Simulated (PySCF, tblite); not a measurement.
# C₈H₁₃NO: deprotonation

Aim: compute the deprotonation of C₈H₁₃NO (`CC(=O)N[C@@]12CCC[C@@H]1C2`).

Computed with tblite 0.8.0 and PySCF 2.14.0 and routines of our own; the level stands in each step. Atoms count from 0.

## (1) The system as given

23 atoms, charge 0, multiplicity 1; geometry from: start built from the parent or by distance geometry.

## (2) Optimising the geometry with GFN2-xTB

What the job is given:

```
{"job": {"kind": "relax", "xc": "GFN2-xTB", "basis": "xTB"}, "charge": 0, "multiplicity": 1}
C      3.215600     1.438900     0.105500
C      1.763900     1.092300    -0.238300
O      1.165000     1.656500    -1.092900
N      1.260600     0.091200     0.557900
C     -0.080600    -0.418100     0.468900
C     -1.199500     0.482100     0.962400
C     -2.452200     0.035900     0.218200
C     -1.932900    -0.542400    -1.089100
C     -0.562900    -1.083700    -0.789600
C     -0.298000    -1.917900     0.432400
H      3.746100     1.589500    -0.827500
H      3.688200     0.647300     0.678700
H      3.198300     2.370000     0.713300
H      1.845000    -0.309400     1.309200
H     -1.316000     0.414600     2.056200
H     -0.984400     1.533900     0.751200
H     -2.955200    -0.748000     0.810400
H     -3.172700     0.832200     0.080100
H     -1.876000     0.244500    -1.841700
H     -2.598300    -1.332300    -1.462900
H      0.066200    -1.139800    -1.646500
H     -1.121900    -2.336400     0.976700
H      0.592100    -2.546900     0.411800
```

Launch:

```console
OMP_NUM_THREADS=1 python redox_run.py task.json out
```

The driver reads the jobs from task.json and runs them one after another.

The log of the run:

```text
step      E/eV     max force
  0    -836.73862    2.314
  1    -836.78890    2.321
  2    -836.84204    0.537
  3    -836.86327    0.464
  4    -836.87937    0.499
  5    -836.88627    0.188
  6    -836.88984    0.171
  7    -836.89281    0.174
  8    -836.89457    0.151
  9    -836.89623    0.093
 10    -836.89743    0.124
 11    -836.89816    0.076
 12    -836.89865    0.078
 13    -836.89924    0.069
 14    -836.89997    0.106
 15    -836.90057    0.088
 16    -836.90091    0.035
 17    -836.90113    0.035
 18    -836.90137    0.057
 19    -836.90162    0.064
 20    -836.90183    0.040
 21    -836.90198    0.025
 22    -836.90212    0.036
 23    -836.90227    0.050
 24    -836.90240    0.044
 25    -836.90250    0.028
 26    -836.90257    0.022
 27    -836.90264    0.025
 28    -836.90271    0.026
 29    -836.90280    0.028
 30    -836.90290    0.035
 31    -836.90303    0.042
 32    -836.90318    0.039
 33    -836.90333    0.031
 34    -836.90350    0.037
 35    -836.90374    0.056
 36    -836.90405    0.067
 37    -836.90438    0.053
 38    -836.90468    0.039
 39    -836.90492    0.031
 40    -836.90515    0.046
 41    -836.90535    0.039
 42    -836.90549    0.024
 43    -836.90560    0.024
 44    -836.90575    0.048
 45    -836.90596    0.059
 46    -836.90617    0.044
 47    -836.90633    0.027
 48    -836.90645    0.027
 49    -836.90657    0.046
 50    -836.90675    0.059
 51    -836.90695    0.044
 52    -836.90713    0.037
 53    -836.90729    0.041
 54    -836.90748    0.049
 55    -836.90773    0.053
 56    -836.90815    0.040
 57    -836.90840    0.040
 58    -836.90876    0.039
 59    -836.90908    0.046
 60    -836.90933    0.043
 61    -836.90941    0.046
 62    -836.90961    0.035
 63    -836.90975    0.022
 64    -836.90992    0.026
 65    -836.91006    0.023
 66    -836.91022    0.026
 67    -836.91039    0.024
 68    -836.91058    0.024
 69    -836.91077    0.026
 70    -836.91097    0.031
 71    -836.91119    0.038
 72    -836.91143    0.034
 73    -836.91169    0.034
 74    -836.91190    0.043
 75    -836.91193    0.060
 76    -836.91222    0.026
 77    -836.91234    0.029
 78    -836.91257    0.029
 79    -836.91270    0.024
 80    -836.91286    0.021
 81    -836.91299    0.019
 82    -836.91309    0.021
 83    -836.91318    0.021
 84    -836.91330    0.023
 85    -836.91343    0.024
 86    -836.91356    0.025
 87    -836.91366    0.020
 88    -836.91373    0.016
 89    -836.91379    0.017
 90    -836.91385    0.017
 91    -836.91391    0.015
 92    -836.91396    0.019
 93    -836.91402    0.019
 94    -836.91408    0.016
 95    -836.91414    0.017
 96    -836.91423    0.020
 97    -836.91431    0.021
 98    -836.91444    0.019
 99    -836.91456    0.022
100    -836.91467    0.024
101    -836.91473    0.019
102    -836.91480    0.016
103    -836.91485    0.016
104    -836.91490    0.014
105    -836.91493    0.009
```

Along the way: (not every step is listed)

```tsv
step	energy from step 0 (eV)	largest force (eV/Å)
0	0.0000	2.3143
1	-0.0503	2.3213
2	-0.1034	0.5368
3	-0.1247	0.4637
4	-0.1408	0.4986
5	-0.1476	0.1881
6	-0.1512	0.1706
7	-0.1542	0.1736
8	-0.1560	0.1509
17	-0.1625	0.0354
26	-0.1639	0.0224
35	-0.1651	0.0557
44	-0.1671	0.0476
53	-0.1687	0.0406
62	-0.1710	0.0350
71	-0.1726	0.0382
80	-0.1742	0.0211
89	-0.1752	0.0166
98	-0.1758	0.0187
100	-0.1761	0.0238
101	-0.1761	0.0187
102	-0.1762	0.0158
103	-0.1762	0.0161
104	-0.1763	0.0140
105	-0.1763	0.0086
```

Close pairs (by a distance rule), those that changed most:

```tsv
bond	before (Å)	after (Å)	change (Å)
C0–H12	1.112	1.088	-0.024
N3–H13	1.033	1.009	-0.024
C1–O2	1.186	1.209	+0.023
C1–N3	1.375	1.359	-0.016
C6–C7	1.521	1.536	+0.015
C0–C1	1.532	1.517	-0.015
C8–H20	1.065	1.079	+0.014
C4–C9	1.516	1.502	-0.014
```

The end geometry stands in the next job.

## (3) Vibrational analysis with GFN2-xTB

What the job is given:

```
{"job": {"kind": "ir", "xc": "GFN2-xTB", "basis": "xTB"}, "charge": 0, "multiplicity": 1}
C      3.227484     1.417923     0.125176
C      1.828126     1.001516    -0.287016
O      1.277865     1.397711    -1.288135
N      1.254578     0.128931     0.582494
C     -0.078471    -0.357229     0.438927
C     -1.207079     0.517954     0.960929
C     -2.461613     0.000146     0.248467
C     -1.969252    -0.577330    -1.086589
C     -0.555552    -1.036628    -0.813357
C     -0.313238    -1.840966     0.432597
H      3.645104     2.066834    -0.638516
H      3.864077     0.543678     0.243010
H      3.189791     1.956725     1.069764
H      1.755969    -0.128245     1.419218
H     -1.302698     0.475488     2.047432
H     -0.998046     1.548643     0.668988
H     -2.935123    -0.780785     0.844398
H     -3.193819     0.791927     0.099874
H     -1.938328     0.201650    -1.849351
H     -2.611705    -1.384544    -1.441000
H      0.101639    -1.172089    -1.658129
H     -1.150805    -2.242724     0.980315
H      0.561592    -2.474617     0.445045
```

The log of the run:

```text
mode    cm-1     km/mol
  1      27.2      8.64
  2      75.9      3.31
  3      90.9      0.99
  4      96.7      3.97
  5     206.2      1.23
  6     225.8      0.48
  7     312.2      0.63
  8     361.7      0.68
  9     408.3     17.89
 10     419.4      3.72
 11     426.3     71.74
 12     539.3     11.60
 13     581.0      0.87
 14     612.7      5.12
 15     648.4      1.68
 16     775.6      2.00
 17     831.8      1.77
 18     855.2      1.07
 19     899.0      2.45
 20     905.0      0.18
 21     957.5      3.83
 22     966.4     17.33
 23     992.3      1.80
 24     999.8     23.82
 25    1009.9      9.73
 26    1018.8      3.10
 27    1036.9      1.33
 28    1050.0      0.09
 29    1072.6      2.51
 30    1102.7      6.55
 31    1128.9      1.04
 32    1152.5      0.86
 33    1178.2      2.36
 34    1207.5     34.95
 35    1219.1     18.66
 36    1241.4     21.25
 37    1265.6      2.02
 38    1306.3      6.03
 39    1309.9      3.10
 40    1318.4      1.11
 41    1369.8     15.49
 42    1384.9    137.18
 43    1407.5    202.57
 44    1460.7      4.43
 45    1468.7     12.91
 46    1473.1      8.77
 47    1476.7      0.70
 48    1480.6      8.14
 49    1507.8      1.74
 50    1759.6    436.91
 51    2968.5     19.10
 52    2977.3     33.51
 53    2986.8     17.09
 54    2993.7     66.51
 55    2998.7     52.94
 56    3016.3     46.77
 57    3024.7     19.04
 58    3027.7     13.26
 59    3069.3      8.91
 60    3084.6     25.42
 61    3093.6     13.47
 62    3105.8     41.74
 63    3430.3      4.45
ZPE 516.787  H(298)-E 546.126  G(298)-E 424.709 kJ/mol  S 407.23 J/(mol K)
```

Which atoms move in the most intense modes:

```tsv
cm⁻¹	km/mol	atoms
426	71.7	H13 47 %, N3 22 %
1385	137.2	H13 18 %, N3 17 %, C1 14 %, C8 12 %
1408	202.6	N3 24 %, H21 15 %, C4 15 %, H22 15 %
1760	436.9	C1 64 %, O2 33 %
2994	66.5	H15 48 %, H16 19 %, H19 17 %
2999	52.9	H18 67 %, H16 18 %
3016	46.8	H17 82 %
3106	41.7	H21 63 %, H20 18 %
```

## (4) Single point (C₈H₁₃NO): M06-2X/ma-def2-SVP

Geometry: GFN2-xTB.

Settings changed since step 3:

```diff
@@ -1,2 +1,2 @@
-{"job": {"kind": "ir", "xc": "GFN2-xTB", "basis": "xTB"}, "charge": 0, "multiplicity": 1}
+{"job": {"kind": "sp", "xc": "M06-2X", "basis": "ma-def2-SVP", "grid": 3}, "charge": 0, "multiplicity": 1}
 C      3.227484     1.417923     0.125176
```

The log of the run:

```text
coarse grid: 83880 points
cycle   1  E = -441.9853460122  dE =  2.235e+00  |g| = 8.042e-01  |ddm| = 9.006e+00
cycle   2  E = -441.7941770644  dE =  1.912e-01  |g| = 1.327e+00  |ddm| = 6.676e+00
cycle   3  E = -442.1336502289  dE = -3.395e-01  |g| = 9.850e-02  |ddm| = 4.896e+00
cycle   4  E = -442.1354697071  dE = -1.819e-03  |g| = 5.546e-02  |ddm| = 2.826e-01
cycle   5  E = -442.1361479052  dE = -6.782e-04  |g| = 9.086e-03  |ddm| = 1.588e-01
cycle   6  E = -442.1361667582  dE = -1.885e-05  |g| = 4.618e-03  |ddm| = 2.748e-02
cycle   7  E = -442.1361721625  dE = -5.404e-06  |g| = 1.254e-03  |ddm| = 1.799e-02
final grid: 268432 points
cycle   8  E = -442.1354875503  dE = -5.829e-06  |g| = 2.268e-03  |ddm| = 5.225e-02
cycle   9  E = -442.1354872715  dE =  2.788e-07  |g| = 2.762e-03  |ddm| = 1.216e-02
cycle  10  E = -442.1354887725  dE = -1.501e-06  |g| = 3.696e-04  |ddm| = 6.739e-03
cycle  11  E = -442.1354888015  dE = -2.896e-08  |g| = 1.392e-04  |ddm| = 9.181e-04
cycle  12  E = -442.1354888057  dE = -4.191e-09  |g| = 4.410e-05  |ddm| = 6.824e-04
converged SCF energy = -442.1354888057
```

Wall time 54 s (1 thread of Intel Xeon Platinum 8559C, shared host); peak memory 0.79 GiB.

## (5) Geometry optimisation with GFN2-xTB

This step treats C₈H₁₂NO−, `C/C([O-])=N/[C@@]12CCC[C@@H]1C2`.

What the job is given:

```
{"job": {"kind": "relax", "xc": "GFN2-xTB", "basis": "xTB"}, "charge": -1, "multiplicity": 1}
C      3.243700     1.411800     0.119900
C      1.817400     1.010200    -0.310000
O      1.295300     1.390100    -1.284900
N      1.252100     0.143600     0.561900
C     -0.081700    -0.361100     0.450300
C     -1.218100     0.516200     0.952200
C     -2.461200     0.006000     0.237500
C     -1.957800    -0.568300    -1.081600
C     -0.546500    -1.043500    -0.814600
C     -0.322600    -1.843600     0.437900
H      3.638200     2.062900    -0.645400
H      3.855600     0.537000     0.242900
H      3.178600     1.959100     1.086400
H     -1.295300     0.473600     2.038600
H     -1.005500     1.565600     0.669500
H     -2.941500    -0.778900     0.865400
H     -3.192600     0.798100     0.102900
H     -1.941900     0.190200    -1.852800
H     -2.613800    -1.378700    -1.432600
H      0.111000    -1.169200    -1.649300
H     -1.158300    -2.230200     0.985400
H      0.558600    -2.469700     0.444300
```

The log of the run:

```text
step      E/eV     max force
  0    -827.81355    6.988
  1    -827.92098    6.230
  2    -828.23367    1.837
  3    -828.27314    1.315
  4    -828.28946    0.205
  5    -828.29335    0.137
  6    -828.29694    0.155
  7    -828.29820    0.107
  8    -828.30013    0.079
  9    -828.30134    0.077
 10    -828.30230    0.061
 11    -828.30272    0.037
 12    -828.30297    0.033
 13    -828.30314    0.030
 14    -828.30328    0.023
 15    -828.30337    0.020
 16    -828.30344    0.019
 17    -828.30351    0.021
 18    -828.30358    0.020
 19    -828.30364    0.021
 20    -828.30371    0.026
 21    -828.30380    0.031
 22    -828.30391    0.029
 23    -828.30405    0.027
 24    -828.30425    0.033
 25    -828.30454    0.047
 26    -828.30501    0.056
 27    -828.30567    0.063
 28    -828.30641    0.067
 29    -828.30725    0.088
 30    -828.30822    0.083
 31    -828.30927    0.106
 32    -828.31054    0.088
 33    -828.31005    0.484
 34    -828.31319    0.093
 35    -828.31488    0.088
 36    -828.31580    0.681
 37    -828.31985    0.101
 38    -828.32165    0.062
 39    -828.31463    0.919
 40    -828.32354    0.057
 41    -828.32447    0.073
 42    -828.32534    0.419
 43    -828.32682    0.123
 44    -828.32762    0.091
 45    -828.33056    0.073
 46    -828.33124    0.072
 47    -828.33237    0.080
 48    -828.33364    0.095
 49    -828.33478    0.072
 50    -828.33574    0.145
 51    -828.33680    0.071
 52    -828.33839    0.085
 53    -828.33922    0.072
 54    -828.34026    0.062
 55    -828.34095    0.061
 56    -828.34162    0.056
 57    -828.34228    0.075
 58    -828.34295    0.067
 59    -828.34345    0.078
 60    -828.34381    0.044
 61    -828.34409    0.037
 62    -828.34441    0.039
 63    -828.34469    0.038
 64    -828.34501    0.037
 65    -828.34534    0.044
 66    -828.34573    0.046
 67    -828.34617    0.050
 68    -828.34662    0.050
 69    -828.34707    0.057
 70    -828.34754    0.051
 71    -828.34801    0.040
 72    -828.34847    0.042
 73    -828.34894    0.047
 74    -828.34944    0.053
 75    -828.34993    0.050
 76    -828.35036    0.046
 77    -828.35067    0.067
 78    -828.35092    0.045
 79    -828.35115    0.035
 80    -828.35142    0.027
 81    -828.35154    0.027
 82    -828.35169    0.029
 83    -828.35180    0.024
 84    -828.35192    0.024
 85    -828.35202    0.033
 86    -828.35212    0.029
 87    -828.35220    0.022
 88    -828.35229    0.022
 89    -828.35236    0.020
 90    -828.35242    0.023
 91    -828.35249    0.021
 92    -828.35256    0.022
 93    -828.35265    0.019
 94    -828.35272    0.022
 95    -828.35277    0.020
 96    -828.35280    0.015
 97    -828.35284    0.015
 98    -828.35288    0.015
 99    -828.35292    0.015
100    -828.35296    0.015
101    -828.35300    0.014
102    -828.35305    0.013
103    -828.35311    0.017
104    -828.35317    0.022
105    -828.35323    0.015
106    -828.35328    0.017
107    -828.35332    0.014
108    -828.35335    0.011
109    -828.35337    0.008
```

Relaxation path: (not every step is listed)

```tsv
step	energy from step 0 (eV)	largest force (eV/Å)
0	0.0000	6.9875
1	-0.1074	6.2304
2	-0.4201	1.8367
3	-0.4596	1.3147
4	-0.4759	0.2051
5	-0.4798	0.1371
6	-0.4834	0.1554
7	-0.4846	0.1072
8	-0.4866	0.0789
17	-0.4900	0.0215
26	-0.4915	0.0562
35	-0.5013	0.0878
44	-0.5141	0.0910
53	-0.5257	0.0716
62	-0.5309	0.0390
71	-0.5345	0.0396
80	-0.5379	0.0267
89	-0.5388	0.0201
98	-0.5393	0.0152
104	-0.5396	0.0218
105	-0.5397	0.0147
106	-0.5397	0.0169
107	-0.5398	0.0136
108	-0.5398	0.0107
109	-0.5398	0.0077
```

Distances of close pairs at the start and the end, largest changes first:

```tsv
bond	before (Å)	after (Å)	change (Å)
C1–O2	1.169	1.251	+0.081
C1–N3	1.353	1.308	-0.045
N3–C4	1.430	1.408	-0.023
C0–H12	1.113	1.091	-0.022
C6–H15	1.114	1.094	-0.020
C5–H14	1.107	1.092	-0.016
C8–H19	1.070	1.082	+0.012
C0–H11	1.075	1.086	+0.012
```

The next job starts from the end point, and lists it.

## (6) Vibrational analysis with GFN2-xTB

What the job is given:

```
{"job": {"kind": "ir", "xc": "GFN2-xTB", "basis": "xTB"}, "charge": -1, "multiplicity": 1}
C      3.243748     1.395110     0.160033
C      1.715328     1.211988     0.016353
O      1.041902     2.199124    -0.352673
N      1.350485    -0.004884     0.328410
C     -0.005137    -0.380920     0.276894
C     -1.110388     0.552149     0.779091
C     -2.421738     0.020635     0.194841
C     -2.033393    -0.707502    -1.099449
C     -0.613136    -1.166279    -0.872264
C     -0.316367    -1.849528     0.437026
H      3.646479     1.834943    -0.752276
H      3.716741     0.436239     0.352996
H      3.450238     2.076636     0.985995
H     -1.135591     0.599797     1.871258
H     -0.871673     1.544347     0.391639
H     -2.889827    -0.681492     0.890886
H     -3.141393     0.821889     0.007025
H     -2.056194    -0.013796    -1.944461
H     -2.721362    -1.534075    -1.321172
H     -0.028707    -1.444090    -1.739206
H     -1.138180    -2.170458     1.063007
H      0.531871    -2.518850     0.449669
```

The log of the run:

```text
mode    cm-1     km/mol
  1      39.2      3.40
  2      67.1      1.30
  3     101.6      3.14
  4     144.1      4.72
  5     215.6      0.44
  6     243.5      9.23
  7     319.5      3.41
  8     356.2      5.90
  9     406.5      0.94
 10     447.4      7.80
 11     529.9      2.10
 12     594.8     21.23
 13     608.7      7.68
 14     640.1      2.18
 15     774.5      0.60
 16     820.9      3.24
 17     849.3      7.31
 18     876.9     15.11
 19     884.1      5.60
 20     928.6      7.30
 21     939.4     84.97
 22     974.6     30.28
 23     980.0     20.55
 24     986.6      4.97
 25    1007.2      1.05
 26    1022.1      5.22
 27    1031.1      0.31
 28    1067.7     10.22
 29    1089.6     13.24
 30    1130.3      0.87
 31    1149.7      5.26
 32    1177.1      0.30
 33    1207.5      2.37
 34    1216.7      8.87
 35    1256.7      5.92
 36    1292.7      2.68
 37    1306.8      5.67
 38    1316.4      2.38
 39    1338.0     10.78
 40    1339.3    266.69
 41    1377.3     93.34
 42    1461.2     17.89
 43    1477.4      3.34
 44    1488.6      0.06
 45    1490.6      3.52
 46    1494.3      2.08
 47    1516.7      0.86
 48    1698.9    725.64
 49    2874.1    146.72
 50    2923.9     63.27
 51    2940.8     49.14
 52    2952.8    136.88
 53    2957.2    107.99
 54    2978.1     90.82
 55    2982.6     13.06
 56    2992.2     82.42
 57    3029.6     56.71
 58    3036.5     37.60
 59    3046.2    133.72
 60    3075.7     79.71
ZPE 481.333  H(298)-E 509.537  G(298)-E 390.531 kJ/mol  S 399.15 J/(mol K)
```

Which atoms move in the most intense modes:

```tsv
cm⁻¹	km/mol	atoms
1339	266.7	N3 31 %, C1 29 %, O2 17 %
1377	93.3	C4 26 %, C8 23 %, H20 14 %, H21 14 %
1699	725.6	C1 67 %, N3 16 %, O2 15 %
2874	146.7	H18 88 %
2953	136.9	H17 64 %, H15 17 %
2957	108.0	H16 49 %, H15 24 %, H17 16 %
2978	90.8	H12 77 %, H10 15 %
3046	133.7	H19 61 %, H20 28 %
```

## (7) Single point (C8H12NO−, C/C([O-])=N/[C@@]12CCC[C@@H]1C2): M06-2X/ma-def2-SVP

Geometry: GFN2-xTB.

Settings changed since step 6:

```diff
@@ -1,2 +1,2 @@
-{"job": {"kind": "ir", "xc": "GFN2-xTB", "basis": "xTB"}, "charge": -1, "multiplicity": 1}
+{"job": {"kind": "sp", "xc": "M06-2X", "basis": "ma-def2-SVP", "grid": 3}, "charge": -1, "multiplicity": 1}
 C      3.243748     1.395110     0.160033
```

The log of the run:

```text
coarse grid: 81408 points
cycle   1  E = -441.3845726338  dE =  2.027e+00  |g| = 8.256e-01  |ddm| = 8.590e+00
cycle   2  E = -441.2822127362  dE =  1.024e-01  |g| = 1.149e+00  |ddm| = 3.970e+01
cycle   3  E = -441.5428283683  dE = -2.606e-01  |g| = 1.630e-01  |ddm| = 3.467e+01
cycle   4  E = -441.5473337390  dE = -4.505e-03  |g| = 8.473e-02  |ddm| = 1.475e+00
cycle   5  E = -441.5488554820  dE = -1.522e-03  |g| = 1.930e-02  |ddm| = 5.433e-01
cycle   6  E = -441.5489434088  dE = -8.793e-05  |g| = 4.830e-03  |ddm| = 1.462e-01
cycle   7  E = -441.5489502283  dE = -6.819e-06  |g| = 9.973e-04  |ddm| = 6.003e-02
final grid: 258624 points
cycle   8  E = -441.5483621294  dE = -6.075e-06  |g| = 2.150e-03  |ddm| = 4.432e-02
cycle   9  E = -441.5483621696  dE = -4.021e-08  |g| = 2.288e-03  |ddm| = 2.834e-02
cycle  10  E = -441.5483634233  dE = -1.254e-06  |g| = 2.187e-04  |ddm| = 1.195e-02
cycle  11  E = -441.5483634348  dE = -1.141e-08  |g| = 1.175e-04  |ddm| = 1.121e-03
cycle  12  E = -441.5483634383  dE = -3.554e-09  |g| = 4.157e-05  |ddm| = 1.100e-03
converged SCF energy = -441.5483634383
```

It took 47 s on 1 thread of Intel Xeon Platinum 8559C, shared host; peak memory 0.78 GiB.

(Part 1 of 4 ends here.)
